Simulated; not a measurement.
# GaH₅O (built from SMILES [H][H].[OH][GaH2]): search for a transition state

Aim: find the saddle point of a four-centre ligand exchange that is to form Ga1–H6, O2–H5 and break Ga1–O2, H5–H6, prove it by its vibrations, and relax downhill on both sides to see what it joins.

Computed with an electronic-structure code, Gaussian basis. Level: PBE0-D4, def2-SVP first, then def2-TZVP.

129 further runs of the same task are left out: 1 that didn't finish, 128 set aside as unsound or not needed.

### Step 1. The starting structure

The guess: 7 atoms, charge 0, spin multiplicity 1.

Atoms are counted from 1 here; the program's logs count them from 0.

Bond lengths: Ga1–O2 2.191 Å, Ga1–H3 1.558 Å, Ga1–H4 1.558 Å, O2–H7 0.957 Å. Angles: O2–Ga1–H3 114.6°, O2–Ga1–H4 112.9°, H3–Ga1–H4 125.3°, Ga1–O2–H7 154.0°.

Coordinates:

```
Ga   -0.2390   -0.9025    0.3168
O    -0.2955    1.1976   -0.3054
H    -0.8132   -1.9049   -0.7285
H    -0.3052   -1.0777    1.8630
H     0.8853    0.7062   -0.4046
H     1.4878   -0.0641   -0.3058
H    -0.7201    2.0454   -0.4355
```

Distances that are to change: Ga1–H6 2.02 Å, O2–H5 1.28 Å, Ga1–O2 2.19 Å, H5–H6 0.98 Å.

### Step 2. Constrained relaxation of the guess

hold/in.yaml

```yaml
crystal:
  periodic: [false, false, false]
  atoms:
    - {symbol: Ga, position_ang: [-0.239000, -0.902500, 0.316800]}
    - {symbol: O, position_ang: [-0.295500, 1.197600, -0.305400]}
    - {symbol: H, position_ang: [-0.813200, -1.904900, -0.728500]}
    - {symbol: H, position_ang: [-0.305200, -1.077700, 1.863000]}
    - {symbol: H, position_ang: [0.885300, 0.706200, -0.404600]}
    - {symbol: H, position_ang: [1.487800, -0.064100, -0.305800]}
    - {symbol: H, position_ang: [-0.720100, 2.045400, -0.435500]}
basis:
  gaussian: {orbitals: def2-SVP}
hamiltonian: {xc: pbe0, dispersion: d4}
relax: {f_tol: 0.08, max_steps: 120, escape_saddle: false, constraints: [{distance: [0, 5]}, {distance: [1, 4]}, {distance: [0, 1]}, {distance: [4, 5]}]}
```

On the command line:

```console
> dft run in.yaml --threads 2 --pin off --events-out ev --progress --plain --max-ram 4352MiB
```

After this run come: Force constants to start from; Saddle search in the small basis; Saddle search in triple zeta; Vibrations at the point found; Relaxing after a step of 0.30 Å one way along the mode; Relaxing after a step of 0.30 Å the other way along the mode.

Before running it: what results should come out? Wanted: imaginary mode; barrier from the start side; barrier from the end side; energy of the step; pairs that change; zero-point energy at the saddle.

The runs gave:

| quantity | value |
| --- | --- |
| imaginary mode | 1241i cm⁻¹ |
| barrier from the start side | 84.8 kJ/mol |
| barrier from the end side | 92.8 kJ/mol |
| energy of the step | -7.9 kJ/mol |
| pairs that change | Ga1–H6 formed, O2–H5 formed, Ga1–O2 loosened, H5–H6 broken |
| zero-point energy at the saddle | 1.118 eV |

**Reading.** The point has a single imaginary mode (1241i cm⁻¹), as a transition state must. It joins the planned start and end. A bond meant to break is only loosened at the end: the products stay bound as an adduct. At PBE0-D4/def2-TZVP the electronic barrier is 84.8 kJ/mol, about 34 kT at 298 K, and the step runs 7.9 kJ/mol downhill. The barrier is thin enough for tunnelling; the leading (Wigner) term alone is a factor of 2.5 at 298 K. These are plain relaxations, not an intrinsic reaction coordinate. The ends are the nearest minima, not always the lowest complexes.

Cost: 136 of the runs behind this (inputs of 2 to 7 atoms) took 0.2 to 83 s of wall time each (median 2.5 s), on 2 threads (processor not recorded). Among them: PBE0-D4/def2-TZVP relaxation (4 runs, 2 to 5 atoms), 0.4 to 14 s each; PBE0-D4/def2-SVP (2 runs, 7 atoms), 25 to 67 s each; PBE0-D4/def2-TZVP vibrational analysis (7 runs, 2 to 7 atoms), 0.45 to 83 s each; PBE0-D4/def2-TZVP (2 runs, 7 atoms), 28 to 65 s each. Each time covers all that its run computed. The program was a development build.
